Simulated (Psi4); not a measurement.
# BCl3 (boron trichloride): revPBE/6-311+G(d,p), part 2 of 2

Psi4 1.11.

### 3 The doublet cation at the same level

File bcl3.dat:

```
memory 2200 mb

molecule system {
  1 2
  Cl    -0.257920     0.516440     1.638340
  B      0.000000     0.000000    -0.000010
  Cl     0.942010    -1.423060    -0.324000
  Cl    -0.684100     0.906610    -1.314320
  units angstrom
  symmetry c1
}

set globals {
  basis 6-311+G**
  reference uks
  puream true
  e_convergence 1e-09
  d_convergence 1e-08
  scf_type pk
  dft_radial_points 99
  dft_spherical_points 590
  maxiter 100
}

E, wfn = gradient('revpbe', return_wfn=True)
oeprop(wfn, 'QUADRUPOLE', 'WIBERG_LOWDIN_INDICES', 'DIPOLE')
print_variables()
```

Run with:

```
$ psi4 -n 1 bcl3.dat bcl3.out
```

bcl3.out:

```text
Psi4 1.11 release

gradient() will perform analytic gradient computation.

   => Loading Basis Set <=

    Name: 6-311+G**
    Role: ORBITAL
    Keyword: BASIS

         ---------------------------------------------------------
                                   SCF
                              UKS Reference
                        1 Threads,   2098 MiB Core
         ---------------------------------------------------------

  ==> Geometry <==

    Molecular point group: c1
    Full point group: C1

    Geometry (in Angstrom), charge = 1, multiplicity = 2:

       Center              X                  Y                   Z               Mass
    ------------   -----------------  -----------------  -----------------  -----------------
         CL          -0.257916983256     0.516443016744     1.638334916278    34.968852682000
         B            0.000003016744     0.000003016744    -0.000015083722    11.009305360000
         CL           0.942013016744    -1.423056983256    -0.324005083722    34.968852682000
         CL          -0.684096983256     0.906613016744    -1.314325083722    34.968852682000

  Running in c1 symmetry.

  Rotational constants: A =      0.10651  B =      0.10651  C =      0.05325 [cm^-1]
  Rotational constants: A =   3193.14334  B =   3193.02928  C =   1596.54315 [MHz]
  Nuclear repulsion =  230.173161754506793

  Charge       = 1
  Multiplicity = 2
  Electrons    = 55
  Nalpha       = 28
  Nbeta        = 27

  ==> Algorithm <==

  SCF Algorithm Type is PK.
  DIIS enabled.
  MOM disabled.
  Fractional occupation disabled.
  Guess Type is SAD.
  Energy threshold   = 1.00e-09
  Density threshold  = 1.00e-08
  Integral threshold = 1.00e-12

  ==> Primary Basis <==

  Basis Set: 6-311+G**
    Blend: 6-311+G**
    Number of shells: 52
    Number of basis functions: 112
    Number of Cartesian functions: 116
    Spherical Harmonics?: true
    Max angular momentum: 2

  ==> DFT Potential <==

   => LibXC <=

    Version 7.1.2

   => Composite Functional: REVPBE <=

    revPBE GGA Exchange-Correlation Functional

    Deriv               =              1
    GGA                 =           TRUE
    Meta                =          FALSE

    Exchange Hybrid     =          FALSE
    MP2 Hybrid          =          FALSE

   => Exchange Functionals <=

    1.0000   XC_GGA_X_PBE_R

   => Correlation Functionals <=

    1.0000     XC_GGA_C_PBE

   => LibXC Density Thresholds  <==

    XC_GGA_C_PBE:  1.00E-12
    XC_GGA_X_PBE_R:  1.00E-15

   => Molecular Quadrature <=

    Radial Scheme          =       TREUTLER
    Pruning Scheme         =           NONE
    Nuclear Scheme         =       TREUTLER

    Blocking Scheme        =         OCTREE
    BS radius alpha        =              1
    Pruning alpha          =              1
    Radial Points          =             99
    Spherical Points       =            590
    Total Points           =         226668
    Total Blocks           =           1802
    Max Points             =            256
    Max Functions          =             96
    Weights Tolerance      =       1.00E-15

  ==> Integral Setup <==

  Using in-core PK algorithm.
   Calculation information:
      Number of atoms:                   4
      Number of AO shells:              52
      Number of primitives:             97
      Number of atomic orbitals:       116
      Number of basis functions:       112

      Integral cutoff                 1.00e-12
      Number of threads:                 1

  Performing in-core PK
  Using 40049912 doubles for integral storage.
  We computed 761107 shell quartets total.
  Whereas there are 950131 unique shell quartets.

  ==> DiskJK: Disk-Based J/K Matrices <==

    J tasked:                  Yes
    K tasked:                   No
    wK tasked:                  No
    Memory [MiB]:             1200
    Schwarz Cutoff:          1E-12

  Cached 50.0% of DFT collocation blocks in 0.259 [GiB].

  Minimum eigenvalue in the overlap matrix is 2.5430155089E-03.
  Reciprocal condition number of the overlap matrix is 3.5807293628E-04.
    Using symmetric orthogonalization.

  ==> Pre-Iterations <==

  SCF Guess: Superposition of Atomic Densities via on-the-fly atomic UHF (no occupation information).

   -------------------------
    Irrep   Nso     Nmo
   -------------------------
     A        112     112
   -------------------------
    Total     112     112
   -------------------------

  ==> Iterations <==

                        Total Energy        Delta E     RMS |[F,P]|

   @UKS iter SAD: -1405.32961555095380   -1.40533e+03   0.00000e+00
   @UKS iter   1: -1404.88169056753918    4.47925e-01   3.57490e-03 DIIS/ADIIS
   @UKS iter   2: -1404.77124149228234    1.10449e-01   4.89096e-03 DIIS/ADIIS
   @UKS iter   3: -1404.94741257336887   -1.76171e-01   1.06559e-03 DIIS/ADIIS
   @UKS iter   4: -1404.95352078349447   -6.10821e-03   1.26915e-04 DIIS/ADIIS
   @UKS iter   5: -1404.95360807209340   -8.72886e-05   3.95480e-05 DIIS
   @UKS iter   6: -1404.95352756345756    8.05086e-05   9.43389e-05 DIIS
   @UKS iter   7: -1404.95362025227473   -9.26888e-05   3.12801e-06 DIIS
   @UKS iter   8: -1404.95362008072880    1.71546e-07   5.13974e-06 DIIS
   @UKS iter   9: -1404.95362033150718   -2.50778e-07   1.56695e-06 DIIS
   @UKS iter  10: -1404.95362035809421   -2.65870e-08   7.46083e-08 DIIS
   @UKS iter  11: -1404.95362035820222   -1.08002e-10   7.72476e-09 DIIS
  Energy and wave function converged.

  ==> Post-Iterations <==

   Electrons on quadrature grid:
      Nalpha   =   28.0000001549 ; deviation = 1.549e-07
      Nbeta    =   27.0000001481 ; deviation = 1.481e-07
      Ntotal   =   55.0000003030 ; deviation = 3.030e-07

   @Spin Contamination Metric:   1.507403207E-03
   @S^2 Expected:                7.500000000E-01
   @S^2 Observed:                7.515074032E-01
   @S   Expected:                5.000000000E-01
   @S   Observed:                5.000000000E-01

    Orbital Energies [Eh]
    ---------------------

    Alpha Occupied:

       1A   -100.992272     2A   -100.992271     3A   -100.992269
       4A     -9.472869     5A     -9.472868     6A     -9.472833
       7A     -7.289336     8A     -7.289335     9A     -7.289334
      10A     -7.289007    11A     -7.289005    12A     -7.289004
      13A     -7.282449    14A     -7.282448    15A     -7.282447
      16A     -6.887367    17A     -1.073565    18A     -1.027937
      19A     -1.027935    20A     -0.722948    21A     -0.658393
      22A     -0.658392    23A     -0.604840    24A     -0.566827
      25A     -0.566824    26A     -0.546074    27A     -0.546073
      28A     -0.539535

    Alpha Virtual:

      29A     -0.318170    30A     -0.219264    31A     -0.169587
      32A     -0.159071    33A     -0.159065    34A     -0.119358
      35A     -0.119353    36A     -0.113538    37A     -0.074049
      38A     -0.062110    39A     -0.062108    40A     -0.053787
      41A     -0.053782    42A     -0.036410    43A     -0.036407
      44A     -0.027761    45A     -0.025888    46A      0.009263
      47A      0.023107    48A      0.023109    49A      0.118361
      50A      0.118365    51A      0.140120    52A      0.203862
      53A      0.225884    54A      0.244880    55A      0.244884
      56A      0.259592    57A      0.259596    58A      0.268868
      59A      0.268871    60A      0.272533    61A      0.309756
      62A      0.309760    63A      0.311065    64A      0.493308
      65A      0.493310    66A      0.505850    67A      0.513982
      68A      0.517599    69A      0.517601    70A      0.551666
      71A      0.585637    72A      0.585645    73A      0.618640
      74A      0.618648    75A      0.629045    76A      0.640541
      77A      0.738567    78A      0.931689    79A      0.931702
      80A      0.973502    81A      0.973508    82A      1.121577
      83A      1.226092    84A      1.226099    85A      1.494121
      86A      1.917838    87A      1.944216    88A      1.944233
      89A      1.945754    90A      1.945756    91A      2.008306
      92A      2.013701    93A      2.013706    94A      2.200546
      95A      2.213436    96A      2.213446    97A      9.224485
      98A      9.380955    99A      9.380966   100A     13.673636
     101A     25.366944   102A     25.388922   103A     25.388933
     104A     25.550792   105A     25.550802   106A     25.552014
     107A     25.800575   108A     25.800583   109A     26.024258
     110A    214.489174   111A    214.650566   112A    214.650579

    Beta Occupied:

       1A   -100.990192     2A   -100.990191     3A   -100.990190
       4A     -9.470991     5A     -9.470990     6A     -9.470954
       7A     -7.288068     8A     -7.288067     9A     -7.288066
      10A     -7.283235    11A     -7.283234    12A     -7.283233
      13A     -7.281157    14A     -7.281156    15A     -7.281155
      16A     -6.887788    17A     -1.063637    18A     -1.015643
      19A     -1.015641    20A     -0.717662    21A     -0.650919
      22A     -0.650918    23A     -0.601216    24A     -0.545925
      25A     -0.545923    26A     -0.540174    27A     -0.540173

    Beta Virtual:

      28A     -0.512574    29A     -0.318175    30A     -0.214995
      31A     -0.167581    32A     -0.154608    33A     -0.154602
      34A     -0.117025    35A     -0.117018    36A     -0.113272
      37A     -0.073350    38A     -0.061362    39A     -0.061355
      40A     -0.050823    41A     -0.050821    42A     -0.034138
      43A     -0.034135    44A     -0.026317    45A     -0.022451
      46A      0.009590    47A      0.024744    48A      0.024754
      49A      0.123118    50A      0.123121    51A      0.139307
      52A      0.206500    53A      0.226005    54A      0.251209
      55A      0.251212    56A      0.261507    57A      0.261510
      58A      0.270513    59A      0.270517    60A      0.283387
      61A      0.313080    62A      0.313451    63A      0.313453
      64A      0.513148    65A      0.513151    66A      0.516777
      67A      0.534591    68A      0.536688    69A      0.536690
      70A      0.570432    71A      0.596169    72A      0.596177
      73A      0.625096    74A      0.625104    75A      0.638164
      76A      0.643509    77A      0.747831    78A      0.932812
      79A      0.932826    80A      0.984118    81A      0.984124
      82A      1.124415    83A      1.231278    84A      1.231284
      85A      1.492627    86A      1.937680    87A      1.946029
      88A      1.946047    89A      1.950292    90A      1.950296
      91A      2.012629    92A      2.033435    93A      2.033439
      94A      2.204456    95A      2.218086    96A      2.218096
      97A      9.228859    98A      9.385212    99A      9.385223
     100A     13.673132   101A     25.378650   102A     25.391095
     103A     25.391106   104A     25.554174   105A     25.562378
     106A     25.562387   107A     25.802729   108A     25.802736
     109A     26.026276   110A    214.491684   111A    214.653075
     112A    214.653088

    Final Occupation by Irrep:
              A
    DOCC [    27 ]
    SOCC [     1 ]
    NA   [    28 ]
    NB   [    27 ]

  @UKS Final Energy: -1404.95362035820222

   => Energetics <=

    Nuclear Repulsion Energy =            230.1731617545067934
    One-Electron Energy =               -2383.3638854272994649
    Two-Electron Energy =                 836.4425053566807264
    DFT Exchange-Correlation Energy =     -88.2054020420902418
    Empirical Dispersion Energy =           0.0000000000000000
    VV10 Nonlocal Energy =                  0.0000000000000000
    Total Energy =                      -1404.9536203582022154

  UHF NO Occupations:
  HONO-2 :   26  A 1.9998071
  HONO-1 :   27  A 1.9998070
  HONO-0 :   28  A 1.0000000
  LUNO+0 :   29  A 0.0001930
  LUNO+1 :   30  A 0.0001929
  LUNO+2 :   31  A 0.0000990
  LUNO+3 :   32  A 0.0000768

Computation Completed

Properties will be evaluated at   0.000000,   0.000000,   0.000000 [a0]

Properties computed using the SCF density matrix

 Multipole Moments:

 ------------------------------------------------------------------------------------
     Multipole            Electronic (a.u.)      Nuclear  (a.u.)        Total (a.u.)
 ------------------------------------------------------------------------------------

 L = 1.  Multiply by 2.5417464519 to convert [e a0] to [Debye]
 Dipole X            :         -0.0000072           -0.0000020           -0.0000092
 Dipole Y            :          0.0000190           -0.0000020            0.0000170
 Dipole Z            :         -0.0000088            0.0000100            0.0000012
 Magnitude           :                                                    0.0000194

 ------------------------------------------------------------------------------------

	total time  =         20 seconds =       0.33 minutes

         ------------------------------------------------------------
                                   SCF GRAD
         ------------------------------------------------------------

  ==> Geometry <==

    Molecular point group: c1
    Full point group: C1

    Geometry (in Angstrom), charge = 1, multiplicity = 2:

       Center              X                  Y                   Z               Mass
    ------------   -----------------  -----------------  -----------------  -----------------
         CL          -0.257916983256     0.516443016744     1.638334916278    34.968852682000
         B            0.000003016744     0.000003016744    -0.000015083722    11.009305360000
         CL           0.942013016744    -1.423056983256    -0.324005083722    34.968852682000
         CL          -0.684096983256     0.906613016744    -1.314325083722    34.968852682000

  Nuclear repulsion =  230.173161754506793

  ==> Basis Set <==

  Basis Set: 6-311+G**
    Blend: 6-311+G**
    Number of shells: 52
    Number of basis functions: 112
    Number of Cartesian functions: 116
    Spherical Harmonics?: true
    Max angular momentum: 2

  ==> DirectJKGrad: Integral-Direct SCF Gradients <==

    Gradient:                    1
    J tasked:                  Yes
    K tasked:                   No
    wK tasked:                  No
    Integrals threads:           1
    Schwarz Cutoff:          1E-12

  ==> DFT Potential <==

   => LibXC <=

    Version 7.1.2

   => Composite Functional: REVPBE <=

    revPBE GGA Exchange-Correlation Functional

    Deriv               =              1
    GGA                 =           TRUE
    Meta                =          FALSE

    Exchange Hybrid     =          FALSE
    MP2 Hybrid          =          FALSE

   => Exchange Functionals <=

    1.0000   XC_GGA_X_PBE_R

   => Correlation Functionals <=

    1.0000     XC_GGA_C_PBE

   => LibXC Density Thresholds  <==

    XC_GGA_C_PBE:  1.00E-12
    XC_GGA_X_PBE_R:  1.00E-15

   => Molecular Quadrature <=

    Radial Scheme          =       TREUTLER
    Pruning Scheme         =           NONE
    Nuclear Scheme         =       TREUTLER

    Blocking Scheme        =         OCTREE
    BS radius alpha        =              1
    Pruning alpha          =              1
    Radial Points          =             99
    Spherical Points       =            590
    Total Points           =         226668
    Total Blocks           =           1802
    Max Points             =            256
    Max Functions          =             96
    Weights Tolerance      =       1.00E-15

  -Total Gradient:
     Atom            X                  Y                   Z
    ------   -----------------  -----------------  -----------------
       1        0.000621554063    -0.001245282183    -0.003952485302
       2       -0.000003550469     0.000005956070    -0.000004555762
       3       -0.002267703244     0.003425400996     0.000780476684
       4        0.001650514593    -0.002187179519     0.003177835944

	total time  =         11 seconds =       0.18 minutes

Properties will be evaluated at   0.000000,   0.000000,   0.000000 [a0]
OEProp: No title given, name of density matrix used for the following properties is 'SCF alpha density'

 Multipole Moments:

 ------------------------------------------------------------------------------------
     Multipole            Electronic (a.u.)      Nuclear  (a.u.)        Total (a.u.)
 ------------------------------------------------------------------------------------

 L = 1.  Multiply by 2.5417464519 to convert [e a0] to [Debye]
 Dipole X            :         -0.0000072           -0.0000020           -0.0000092
 Dipole Y            :          0.0000190           -0.0000020            0.0000170
 Dipole Z            :         -0.0000088            0.0000100            0.0000012
 Magnitude           :                                                    0.0000194

 L = 2.  Multiply by 1.3450342976 to convert [e a0^2] to [Debye ang]
 Quadrupole XX       :       -113.5258257           86.3207518          -27.2050739
 Quadrupole XY       :        124.1375417         -127.1196610           -2.9821193
 Quadrupole XZ       :        -10.1585457           10.4026016            0.2440558
 Quadrupole YY       :       -213.8255639          189.0299579          -24.7956060
 Quadrupole YZ       :         -6.8532506            7.0178623            0.1646117
 Quadrupole ZZ       :       -296.9901240          274.1924545          -22.7976695
 Traceless XX        :         94.5880122          -96.8603029           -2.2722907
 Traceless YY        :         -5.7117260            5.8489032            0.1371771
 Traceless ZZ        :        -88.8762862           91.0113998            2.1351136

 ------------------------------------------------------------------------------------

  Wiberg Bond Indices using Orthogonal Lowdin Orbitals:

  Total Bond Index:
  Irrep: 1 Size: 4 x 4

                 1                   2                   3                   4

    1     0.00000000000000     1.73038046710087     0.35426772046432     0.35425997575770
    2     1.73038046710087     0.00000000000000     1.73037618171528     1.73043290752794
    3     0.35426772046432     1.73037618171528     0.00000000000000     0.35424765099846
    4     0.35425997575770     1.73043290752794     0.35424765099846     0.00000000000000

  Alpha Contribution:
  Irrep: 1 Size: 4 x 4

                 1                   2                   3                   4

    1     0.00000000000000     0.85851860616403     0.09087138423285     0.09087460405859
    2     0.85851860616403     0.00000000000000     0.85851682641568     0.85854537327591
    3     0.09087138423285     0.85851682641568     0.00000000000000     0.09087029430978
    4     0.09087460405859     0.85854537327591     0.09087029430978     0.00000000000000

  Beta Contribution:
  Irrep: 1 Size: 4 x 4

                 1                   2                   3                   4

    1     0.00000000000000     0.87186186093684     0.26339633623147     0.26338537169911
    2     0.87186186093684     0.00000000000000     0.87185935529959     0.87188753425203
    3     0.26339633623147     0.87185935529959     0.00000000000000     0.26337735668868
    4     0.26338537169911     0.87188753425203     0.26337735668868     0.00000000000000

  Atomic Valences:

 #  #
 Irrep: 1
      1:    2.438908163322889
      2:    5.191189556344095
      3:    2.438891553178061
      4:    2.438940534284108

  Variable Map:
  ----------------------------------------------------------------------------
  "CURRENT ENERGY"              =>   -1404.953620358202
  "CURRENT REFERENCE ENERGY"    =>   -1404.953620358202
  "DD SOLVATION ENERGY"         =>       0.000000000000
  "DFT FUNCTIONAL TOTAL ENERGY" =>   -1404.953620358202
  "DFT TOTAL ENERGY"            =>   -1404.953620358202
  "DFT VV10 ENERGY"             =>       0.000000000000
  "DFT XC ENERGY"               =>     -88.205402042090
  "GRID ELECTRONS ALPHA"        =>      28.000000154897
  "GRID ELECTRONS BETA"         =>      27.000000148141
  "GRID ELECTRONS TOTAL"        =>      55.000000303038
  "NUCLEAR REPULSION ENERGY"    =>     230.173161754507
  "ONE-ELECTRON ENERGY"         =>   -2383.363885427299
  "PCM POLARIZATION ENERGY"     =>       0.000000000000
  "PE ENERGY"                   =>       0.000000000000
  "SCF ITERATION ENERGY"        =>   -1404.953620358202
  "SCF ITERATIONS"              =>      11.000000000000
  "SCF TOTAL ENERGY"            =>   -1404.953620358202
  "TWO-ELECTRON ENERGY"         =>     836.442505356681
  "XC GRID RADIAL POINTS"       =>      99.000000000000
  "XC GRID SPHERICAL POINTS"    =>     590.000000000000
  "XC GRID TOTAL POINTS"        =>  226668.000000000000

  Array Variable Map:
  ----------------------------------------------------------------------------
  "CURRENT DIPOLE"              =>      -0.000009196426 ... 0.000001222183 1 by 3
  "CURRENT GRADIENT"            =>       0.000621554063 ... 0.003177835944 4 by 3
  "DFT TOTAL GRADIENT"          =>       0.000621554063 ... 0.003177835944 4 by 3
  "DIPOLE"                      =>      -0.000009196426 ... 0.000001222183 1 by 3
  "QUADRUPOLE"                  =>     -27.205073891403 ... -22.797669545674 1 by 6
  "SCF DIPOLE"                  =>      -0.000009196426 ... 0.000001222183 1 by 3
  "SCF TOTAL ENERGIES"          =>   -1405.329615550954 ... -1404.953620358202 1 by 12
  "SCF TOTAL GRADIENT"          =>       0.000621554063 ... 0.003177835944 4 by 3

    Psi4 run time: 0:00:31.46
```

It took 33 s on 1 thread of Intel Xeon Platinum 8259CL at 2.50GHz (Skylake/Cascade Lake), shared host; peak memory 0.78 GiB.

### 4 Results

The summary covers parts 1 to 2.

Level: revPBE/6-311+G**.

| quantity | value |
| --- | --- |
| singlet BCl3: total energy | -1405.35080 Eh |
| singlet BCl3: dipole moment | 0.00 D |
| singlet BCl3: HOMO energy | -7.69 eV |
| singlet BCl3: LUMO energy | -2.57 eV |
| singlet BCl3: HOMO–LUMO gap | 5.12 eV |
| singlet BCl3: largest force on an atom | 0.650 eV/Å |
| doublet cation: total energy | -1404.95362 Eh |
| doublet cation: HOMO energy (highest over α and β) | -14.68 eV |
| doublet cation: LUMO energy (lowest over α and β) | -13.95 eV |
| doublet cation: ⟨S²⟩ | 0.752 |
| doublet cation: largest force on an atom | 0.216 eV/Å |
| vertical ionisation energy (to the doublet cation) | 10.808 eV |

What this shows: The vertical ionisation energy comes to 10.81 eV (1043 kJ/mol). The largest force (singlet BCl3) is 0.65 eV/Å: the shape isn't a stationary point for this species at this level. −ε(HOMO) before ionisation, 7.69 eV, is 3.11 eV below this ionisation energy.
